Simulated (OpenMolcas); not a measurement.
**A workflow on GaBr (SMILES [Ga][Br])**

Aim: the energy (singlet GaBr, HF/def2-SVP), then a single-point energy (singlet GaBr, CASSCF(6,6)/def2-SVP), then the energy (singlet GaBr, CASPT2(6,6)/def2-SVP), then the energy (doublet GaBr+, CASPT2(5,6)/def2-SVP) of BrGa. 

The calculation is run with OpenMolcas 26.06.

**1. The structure to begin with**

GaBr: 2 atoms, total charge 0, spin state singlet. SMILES: `[Ga][Br]`. The coordinates come from a PBE0-D4/def2-TZVP relaxation.

Bond lengths: Ga1–Br2 2.374 Å.

**2. A single-point energy at HF/def2-SVP (run 1)**

Contents of step1.input:

```
&GATEWAY
 Coord
 2
 angstrom
 Ga       0.000000       0.000000       0.013830
 Br       0.000000       0.000000       2.388120
 Basis=def2-SVP
 Group=NoSym

&SEWARD

&SCF
 PrOrbitals=0
```

Started as:

```bash
$ export MOLCAS_MEM=1860
$ pymolcas step1.input > step1.log
```

Log:

```text
--- Start Module: gateway ---
[...]
--- Stop Module: gateway /rc=_RC_ALL_IS_WELL_ ---
--- Start Module: seward ---
[...]
      Basis functions           64
--- Stop Module: seward /rc=_RC_ALL_IS_WELL_ ---
[...]
--- Start Module: scf ---
[...]
       Convergence after  10 Iterations
[...]
::    Total SCF energy                              -4495.1751279869
[...]
      Total spin, S                                     0.0000000000
[...]
      Total electronic charge=   66.000000
      Total            charge=   -0.000000
[...]
      Dipole Moment (debye):
      Origin of the operator (angstrom)=    0.0000    0.0000    1.2812
                   X=  4.0128E-15               Y=  2.4428E-16               Z= -2.4124E+00           Total=  2.4124E+00
      Quadrupole Moment (debye*angstrom):
[...]
--- Stop Module: scf /rc=_RC_ALL_IS_WELL_ ---
[...]
```

It took 2.3 s on 1 thread of Arm Neoverse V1, shared host; peak memory 0.4 GiB.

**3. A single-point energy at CASSCF(6,6)/def2-SVP (run 2)**

Contents of step2.input:

```
* BrGa CASSCF
&GATEWAY
COORD
2
angstrom
Ga       0.000000       0.000000       0.013830
Br       0.000000       0.000000       2.388120
BASIS
def2-SVP
GROUP
NoSym
&SEWARD
&RASSCF
FILEORB
$CurrDir/step1.ScfOrb
SPIN
1
NACTEL
6 0 0
INACTIVE
30
RAS2
6
ORBLISTING
Nothing
ORBAPPEAR
Compact
```

Started as:

```bash
$ export MOLCAS_MEM=1860
$ pymolcas step2.input > step2.log
```

Log:

```text
--- Start Module: gateway ---
[...]
--- Stop Module: gateway /rc=_RC_ALL_IS_WELL_ ---
--- Start Module: seward ---
[...]
      Basis functions           64
--- Stop Module: seward /rc=_RC_ALL_IS_WELL_ ---
[...]
--- Start Module: rasscf ---
[...]
      Number of active orbitals                  6
[...]
      Spin quantum number                      0.0
[...]
      Active orbitals                            6
[...]
      Number of CSFs                           175
[...]
      Number of root(s) required                 1
[...]
      Convergence after 26 iterations
[...]
      printout of CI-coefficients larger than  0.05 for root  1
      energy=   -4495.207364
      conf/sym  111111     Coeff  Weight
             1  222000  -0.97571 0.95200
            11  220200   0.14360 0.02062
            13  220020   0.14360 0.02062
            16  220002   0.07657 0.00586
      Natural orbitals and occupation numbers for root  1
      sym 1:   1.999485   1.999485   1.905021   0.041741   0.041741   0.012528
      ************************************************************************************************************************
      *                                                    Final results                                                     *
[...]
::    RASSCF root number  1 Total energy:  -4495.20736358
[...]
      Total electronic charge=   66.000000
      Total            charge=   -0.000000
[...]
      Dipole Moment (debye):
      Origin of the operator (angstrom)=    0.0000    0.0000    1.2812
                   X= -1.4818E-11               Y=  1.3148E-10               Z= -2.7608E+00           Total=  2.7608E+00
      Quadrupole Moment (debye*angstrom):
[...]
--- Stop Module: rasscf /rc=_RC_ALL_IS_WELL_ ---
[...]
```

Run time: 4.8 s. Hardware: 1 thread of Arm Neoverse V1, shared host; peak memory 0.4 GiB.

Run 3 isn't shown in full; the table further down has it.

**4. The doublet cation: the energy at CASPT2(5,6)/def2-SVP (ipea shift 0.25 Eh, pt2 variant SS) (run 4)**

Contents of step4.inp:

```
&gateway
coord
2
angstrom
Ga       0.000000       0.000000       0.013830
Br       0.000000       0.000000       2.388120
basis=def2-SVP
group=NoSym
&seward
&rasscf
fileorb=$CurrDir/step2.RasOrb
spin=2
nactel=5 0 0
inactive=30
ras2=6
orblisting=Nothing
orbappear=Compact
&caspt2
imaginary=0.2
```

Started as:

```bash
$ export MOLCAS_MEM=1860
$ pymolcas step4.inp > step4.log
```

Log:

```text
--- Start Module: gateway ---
[...]
--- Stop Module: gateway /rc=_RC_ALL_IS_WELL_ ---
[...]
      Basis functions           64
[...]
--- Start Module: rasscf ---
[...]
      Number of active orbitals                  6
[...]
      Spin quantum number                      0.5
[...]
      Active orbitals                            6
[...]
      Number of CSFs                           210
[...]
      Number of root(s) required                 1
[...]
      Convergence after 36 iterations
[...]
      printout of CI-coefficients larger than  0.05 for root  1
      energy=   -4494.874133
      conf/sym  111111     Coeff  Weight
             1  22u000  -0.99795 0.99589
      Natural orbitals and occupation numbers for root  1
      sym 1:   1.995966   1.995966   0.999890   0.004025   0.004025   0.000129
      ************************************************************************************************************************
      *                                                    Final results                                                     *
[...]
::    RASSCF root number  1 Total energy:  -4494.87413349
[...]
      Total electronic charge=   65.000000
      Total            charge=    1.000000
[...]
      Dipole Moment (debye):
      Origin of the operator (angstrom)=    0.0000    0.0000    1.2812
                   X= -2.5103E-07               Y=  2.2555E-06               Z= -6.0830E+00           Total=  6.0830E+00
      Center of Charge (angstrom)
[...]
--- Stop Module: rasscf /rc=_RC_ALL_IS_WELL_ ---
[...]
--- Start Module: caspt2 ---
[...]
      E2 (Variational):          -0.0560433485
      Total energy:           -4494.9301768420
[...]
      Reference weight:           0.97462
[...]
::    CASPT2 Root  1     Total energy:  -4494.93017684
[...]
--- Stop Module: caspt2 /rc=_RC_ALL_IS_WELL_ ---
[...]
```

It took 6.6 s on 1 thread of Arm Neoverse V1, shared host; peak memory 0.4 GiB.

**5. The series**

```tsv
run	level	active rule	inactive	partner	energy (Eh)	dipole moment (D) of the reference	wall time
1	HF/def2-SVP	–	–	base	-4495.175128	2.41	2.3 s
2	CASSCF(6,6)/def2-SVP	frontier window	30	base	-4495.207364	2.76	4.8 s
3	CASPT2(6,6)/def2-SVP (ipea shift 0.25 Eh, pt2 variant SS)	frontier window	30	base	-4495.285186	2.76	3 s
4	CASPT2(5,6)/def2-SVP (ipea shift 0.25 Eh, pt2 variant SS)	frontier window	30	cation	–	–	6.6 s
```

**6. Outcome**

| quantity | value |
| --- | --- |
| run 3, CASPT2(6,6)/def2-SVP: total energy | -4495.28519 Eh |
| run 3, CASPT2(6,6)/def2-SVP: dipole moment (CASSCF density) | 2.76 D |

Below the HF energy at the same shape and in the same basis (def2-SVP): CASSCF(6,6) -32.2 mEh; CASPT2(6,6) -110.1 mEh. Active-space methods hold only the correlation inside their space unless a perturbation or CI step follows. All runs together took 17 s, the longest 6.6 s. 1 of the 4 runs ended normally but are set aside, since settings or state are in doubt.
